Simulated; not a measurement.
**BBrH: atomisation energy in Python**

How much energy holds BBrH together? The task is an atomisation energy, for BBrH. SMILES: [BH]Br.

All numbers are computed with the Python package of the program. Level of theory: CCSD(T)/def2-SVP.

## Step 1: Starting point

Bond lengths: B1–Br2 1.984 Å, B1–H3 1.277 Å. Angles: Br2–B1–H3 117.7°.

The script holds or builds the structure itself.

## Step 2: The script

bbrh.py

```python
"""Energy to split BBrH into its atoms."""

from collections import Counter
import logging
import sys

import dft as az
from ase import Atoms

logging.basicConfig(stream=sys.stdout, format="%(name)s: %(message)s")
logger = logging.getLogger("dft_job")
logger.setLevel(logging.INFO)

BASIS = "def2-SVP"
METHOD = "ccsd_t"


def total_energy(molecule, charge=0, unpaired=0):
    calc = molecule.calculation().basis(gaussian=BASIS).correlation(METHOD)
    if charge:
        calc = calc.charge(charge)
    if unpaired:
        calc = calc.spin("collinear", total=unpaired)
    report = calc.run().report
    if report["published_state_doubts"]:
        print("  doubts:", report["published_state_doubts"])
    return report["free_energy_ev"]


def main() -> None:
    atoms = Atoms(["B", "Br", "H"], positions=[
        [-0.0924, -0.6002, -0.1241],
        [1.2228, 0.6091, 0.7381],
        [-1.1414, -0.0737, -0.6273],
    ])
    system = az.Crystal.molecule_from_ase(atoms)

    # Hund ground states
    unpaired = {"B": 1, "Br": 1, "H": 1}
    counts = Counter(site.symbol for site in system.cartesian_sites)
    atom_energy = {s: total_energy(az.Crystal.molecule().atom(s, (0, 0, 0)), 0, unpaired[s]) for s in counts}
    whole = total_energy(system, 0, 1)
    for s, e in atom_energy.items():
        logger.info(f"{s:2s} x{counts[s]}  {e:14.5f} eV")
    logger.info(f"BBrH: {whole:.5f} eV")
    split = sum(counts[s] * e for s, e in atom_energy.items()) - whole
    logger.info(f"atomisation energy (no zero-point term): {96.485332 * split:.1f} kJ/mol, {split / sum(counts.values()):.3f} eV an atom")


if __name__ == "__main__":
    main()
```

## Step 3: The input behind the calls

The engine receives this input (first run):

```yaml
crystal:
  periodic: [false, false, false]
  atoms:
    - { symbol: B, position_ang: [0.0, 0.0, 0.0] }
basis:
  gaussian:
    orbitals: def2-SVP
magnetization:
  spin_polarized: true
  initial_magnetization: 1.0
correlation:
  method: ccsd_t
```

## Step 4: Running it

On the command line:

```console
$ python bbrh.py
```

Standard output:

```text
dft_job: B  x1      -668.26546 eV
dft_job: Br x1    -69995.80866 eV
dft_job: H  x1       -13.58606 eV
dft_job: BBrH: -70684.69271 eV
dft_job: atomisation energy (no zero-point term): 678.5 kJ/mol, 2.344 eV an atom
```

Run time: 5.1 s. Hardware: 1 thread of Arm Neoverse V1, shared host; peak memory 0.23 GiB.

## Step 5: Inputs of later runs

The engine's inputs for the other runs:

Run 2, against run 1:

```diff
@@ -4 +4 @@
-    - { symbol: B, position_ang: [0.0, 0.0, 0.0] }
+    - { symbol: Br, position_ang: [0.0, 0.0, 0.0] }
```

Run 3, against run 1:

```diff
@@ -4 +4 @@
-    - { symbol: B, position_ang: [0.0, 0.0, 0.0] }
+    - { symbol: H, position_ang: [0.0, 0.0, 0.0] }
```

Run 4, against run 1:

```diff
@@ -4 +4,3 @@
-    - { symbol: B, position_ang: [0.0, 0.0, 0.0] }
+    - { symbol: B, position_ang: [-0.0924, -0.6002, -0.1241] }
+    - { symbol: Br, position_ang: [1.2228, 0.6091, 0.7381] }
+    - { symbol: H, position_ang: [-1.1414, -0.0737, -0.6273] }
```

## Step 6: The runs side by side

One row for each of the 4 runs:

| run | system | energy (eV) | <S²> | iterations in all | CPU time (s) |
| --- | --- | --- | --- | --- | --- |
| 1 | B | -668.2655 | 0.76 | 78 | 0.15 |
| 2 | Br | -69995.8087 | 0.76 | 77 | 0.6 |
| 3 | H | -13.5861 | 0.75 | 12 | 0.07 |
| 4 | BBrH | -70684.6927 | 0.75 | 93 | 3.8 |

Totals carry meaning only in balanced differences at one level of theory.

## Step 7: Results

| quantity | value |
| --- | --- |
| atomisation energy, no zero point | 678.5 kJ/mol |
| runs compared | 4 |

**Reading.** Zero-point motion and spin-orbit terms of the atoms are left out, and both would lower it. 678.5 kJ/mol from the electronic energies, without the zero-point term. Caveats:
- The geometry is a force-field or estimated start, not a minimum of this method, and the basis set is short of its limit. All parts are taken at fixed geometry, without zero-point energy.
- The run takes the species as open-shell (spin multiplicity 2), which needn't be its ground state.
- In double-zeta sets correlated atomisation energies come out some 10 to 15 % low.
- The spin-orbit lowering of heavy atoms is left out.
